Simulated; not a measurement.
# LiZn: the cost of one run

Computed with an electronic-structure code (DFT PBE, scalar-relativistic, plane waves, PAW, unless a step's input says otherwise).

**1. The system as given**

The structure is hexagonal, space group P6/mmm (No. 191). Conventional cell: a = 5.019 Å, b = 5.019 Å, c = 4.049 Å, α = 90.00°, β = 90.00°, γ = 120.00°. Li (site symmetry mmm) is surrounded by 6 Zn at 2.49 to 2.51 Å and 4 Li at 2.51 Å. Zn (site symmetry 6/mmm) has 6 Li at 2.51 Å as nearest neighbours. Zn (site symmetry -6m2) is surrounded by 6 Li at 2.49 Å.

As a file:

```cif
data_structure
_symmetry_space_group_name_H-M 'P6/mmm'
_symmetry_Int_Tables_number 191
_cell_length_a 5.0188
_cell_length_b 5.0188
_cell_length_c 4.0493
_cell_angle_alpha 90.000
_cell_angle_beta 90.000
_cell_angle_gamma 120.000
_cell_volume 88.33
loop_
_atom_site_label
_atom_site_type_symbol
_atom_site_symmetry_multiplicity
_atom_site_Wyckoff_symbol
_atom_site_fract_x
_atom_site_fract_y
_atom_site_fract_z
_atom_site_occupancy
Li1 Li 3 f 0.50000 0.00000 0.00000 1
Zn1 Zn 1 a 0.00000 0.00000 0.00000 1
Zn2 Zn 2 d 0.33333 0.66667 0.50000 1
```

This is candidate A: CoSn type (P6/mmm, No. 191).

(A quick probe on a coarse mesh, which set the mesh and smearing, is not shown.)

**3. Coarse relaxation (candidate A)**

Input file input.yaml:

```yaml
crystal:
  lattice:
    - [5.0188274233, 0.0, 0.0]
    - [-2.5094137116, 4.3464320458, 0.0]
    - [0.0, 0.0, 4.0492812165]
  atoms:
    - { symbol: Li, position: [0.5, 0.0, 0.0] }
    - { symbol: Li, position: [0.5, 0.5, 0.0] }
    - { symbol: Li, position: [0.0, 0.5, 0.0] }
    - { symbol: Zn, position: [0.0, 0.0, 0.0] }
    - { symbol: Zn, position: [0.3333333333, 0.6666666667, 0.5] }
    - { symbol: Zn, position: [0.6666666667, 0.3333333333, 0.5] }
basis:
  ecutwfc: 420
kpoints:
  mp_grid: { grid: [6, 6, 4] }
hamiltonian:
  xc: pbe
scf:
  occupations: { method: gaussian, width: 0.1 }
  lower_state_search: "off"
output:
  forces: true
  stress: true
  eigenvalues: true
relax:
  adjacent_minimum: "off"
  f_tol: 0.04
  max_steps: 70
  cell: { stress_tol: 0.4 }
```

On the command line:

```sh
dft run input.yaml --threads 1 --pin off --max-ram 2560MiB --backend cpu --events-out ev --progress --plain --runs-dir out
```

**Question.** How long does this run take on 1 thread of Arm Neoverse V1, shared host, and how much memory does it need?

About 29 s, with a peak of 0.38 GiB.
